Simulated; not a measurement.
# CHClFNOSi (SMILES O=C=N[SiH](F)Cl) at wB97M-V/6-31G(d) (spherical functions)

What is the vertical singlet–triplet gap of CHClFNOSi at wB97M-V/6-31G* (spherical functions)? 

Program for the calculation: unnamed code.

144 further runs of the same task are left out: 144 set aside as unsound or not needed. Runs told in other sessions of the task aren't counted.

### Step 1. Starting point

CHClFNOSi has 7 atoms, charge 0, and is taken as a singlet. As SMILES, `O=C=N[SiH](F)Cl`. Geometry: relaxed at PBE0-D4/def2-TZVP. This is one conformer, not always the lowest.

Bond lengths: O1–C2 1.159 Å, C2–N3 1.198 Å, N3–Si4 1.686 Å, Si4–F5 1.581 Å, Si4–Cl6 2.029 Å, Si4–H7 1.466 Å. Angles: O1–C2–N3 177.6°, C2–N3–Si4 156.6°, N3–Si4–F5 108.1°, N3–Si4–Cl6 110.5°, F5–Si4–Cl6 108.3°, N3–Si4–H7 110.6°, F5–Si4–H7 109.0°, Cl6–Si4–H7 110.3°.

### Step 2. The energy at wB97M-V/6-31G(d) (spherical functions)

Contents of in.yaml:

```yaml
crystal:
  periodic: [false, false, false]
  atoms:
    - symbol: O
      position_ang: [0.815200, -2.357500, 1.658700]
    - symbol: C
      position_ang: [0.512200, -1.559700, 0.874600]
    - symbol: N
      position_ang: [0.199300, -0.771000, 0.028300]
    - symbol: Si
      position_ang: [-0.274200, 0.722000, -0.596700]
    - symbol: F
      position_ang: [0.917700, 1.292700, -1.464400]
    - symbol: Cl
      position_ang: [-0.652900, 2.033600, 0.904000]
    - symbol: H
      position_ang: [-1.456100, 0.571700, -1.450200]
basis:
  gaussian:
    orbitals: 6-31G_st_-spherical.json
hamiltonian:
  xc: {name: wB97M-V}
accuracy: high
output: {orbitals: {seedname: orbitals}}
```

The basis set 6-31G* is read from a file made from the Basis Set Exchange's data (not shown).

Run with:

```console
$ dft run in.yaml --threads 1 --pin off --max-ram 3480MiB --events-out events.jsonl --progress --plain --runs-dir runs
```

Standard output:

```text
Warning: RAYON_NUM_THREADS=1 ignored (pool sized by the plan → 1); use --threads N
Functional definition: wB97M-V
  name "wB97M-V"
  parameter omega = 0.3/bohr
  parameter cx = 0.15
  parameter cx01 = 1.007
  parameter cx10 = 0.259
  parameter css00 = 0.443
  parameter css04 = -1.437
  parameter css10 = -4.535
  parameter css20 = -3.390
  parameter css43 = 4.278
  parameter cos00 = 1.000
  parameter cos10 = 1.358
  parameter cos20 = 2.924
  parameter cos21 = -8.812
  parameter cos60 = -1.390
  parameter cos61 = 9.142
  parameter b = 6.0
  parameter c = 0.01
  gx(w, u) = 1 - cx + cx01*u + cx10*w
  gss(w, u) = css00 + css04*u^4 + css10*w + css20*w^2 + css43*w^4*u^3
  gos(w, u) = cos00 + cos10*w + (cos20 + cos21*u)*w^2 + (cos60 + cos61*u)*w^6
  exchange = spin_sum(e_x_unif_sr(omega)*gx(b97_w, b97_u_x)) + cx*exact_x_sr(omega) + exact_x_lr(omega)
  correlation = spin_sum(e_c_pw_mod_same_spin*gss(b97_w, b97_u_same))
      + integral(e_c_pw_mod_opposite_spin*gos(b97_w_opposite, b97_u_opposite)) + vv10(b, c)
1979 factors; integrals over basis functions are off by at most 6.2e-9 eV
384 factors; integrals over basis functions are off by at most 2.1e-9 eV
mean field evaluation 1: about -27702.5963 eV, gradient 5.1e1 eV
mean field evaluation 2: about -27702.7291 eV, gradient 5.4e1 eV
mean field evaluation 4: about -27707.2682 eV, gradient 2.7e0 eV
mean field evaluation 8: about -27707.4394 eV, gradient 1.9e-1 eV
mean field evaluation 16: about -27707.4395 eV, gradient 1.5e-4 eV
mean field -27707.43953019 eV, -1018.2296219575 hartree, gradient 4.3e-8 eV, S^2 0.000000; 0 other end points of the search recorded, 0 dependent functions left out
reference -27707.43953430 eV, -1018.2296221085 hartree; 31, 31 occupied and 63, 63 virtual orbitals, 1979 factors
Total energy: -27707.43953430 eV, -1018.2296221085 hartree
```

Run time: 83 s. Hardware: 1 thread of Arm Neoverse V2, shared host; peak memory 0.64 GiB.

### Step 3. The triplet at the same level

Contents of run.yaml:

```yaml
crystal:
  periodic: [false, false, false]
  atoms:
    - {symbol: O, position_ang: [0.815200, -2.357500, 1.658700]}
    - {symbol: C, position_ang: [0.512200, -1.559700, 0.874600]}
    - {symbol: N, position_ang: [0.199300, -0.771000, 0.028300]}
    - {symbol: Si, position_ang: [-0.274200, 0.722000, -0.596700]}
    - {symbol: F, position_ang: [0.917700, 1.292700, -1.464400]}
    - {symbol: Cl, position_ang: [-0.652900, 2.033600, 0.904000]}
    - {symbol: H, position_ang: [-1.456100, 0.571700, -1.450200]}
basis:
  gaussian:
    orbitals: 6-31G_st_-spherical.json
magnetization:
  spin_polarized: true
  initial_magnetization: 2
hamiltonian:
  xc: {name: wB97M-V}
accuracy: high
output: {orbitals: {seedname: orbitals}}
```

The basis set 6-31G* is read from a file made from the Basis Set Exchange's data (not shown).

Run with:

```console
$ dft run run.yaml --threads 1 --pin off --max-ram 3480MiB --events-out events.jsonl --progress --plain --runs-dir runs
```

Standard output, shortened:

```text
Warning: RAYON_NUM_THREADS=1 ignored (pool sized by the plan → 1); use --threads N
Functional definition: wB97M-V
  name "wB97M-V"
[...]
  gx(w, u) = 1 - cx + cx01*u + cx10*w
  gss(w, u) = css00 + css04*u^4 + css10*w + css20*w^2 + css43*w^4*u^3
  gos(w, u) = cos00 + cos10*w + (cos20 + cos21*u)*w^2 + (cos60 + cos61*u)*w^6
[...]
      + integral(e_c_pw_mod_opposite_spin*gos(b97_w_opposite, b97_u_opposite)) + vv10(b, c)
1979 factors; integrals over basis functions are off by at most 6.2e-9 eV
384 factors; integrals over basis functions are off by at most 2.1e-9 eV
[...]
mean field -27700.44326099 eV, -1017.9725138066 hartree, gradient 3.9e-8 eV, S^2 2.004352; 4 other end points of the search recorded, 0 dependent functions left out
reference -27700.44326504 eV, -1017.9725139554 hartree; 32, 30 occupied and 62, 64 virtual orbitals, 1979 factors
Total energy: -27700.44326504 eV, -1017.9725139554 hartree
```

Run time: 4.4 min. Hardware: 1 thread of Arm Neoverse V2, shared host; peak memory 1.2 GiB.

### Step 4. Results

Level: wB97M-V/6-31G* (spherical functions).

| quantity | value |
| --- | --- |
| singlet: total energy | -1018.22962 Eh |
| singlet: HOMO energy | -11.47 eV |
| singlet: LUMO energy | 2.03 eV |
| singlet: HOMO–LUMO gap | 13.50 eV |
| triplet: total energy | -1017.97251 Eh |
| triplet: HOMO energy (highest over α and β) | -4.61 eV |
| triplet: LUMO energy (lowest over α and β) | -4.35 eV |
| triplet: ⟨S²⟩ | 2.004 |
| vertical energy of the triplet above the singlet | 6.996 eV |

What this shows: At this shape the triplet lies 7.00 eV (675 kJ/mol) above the singlet.
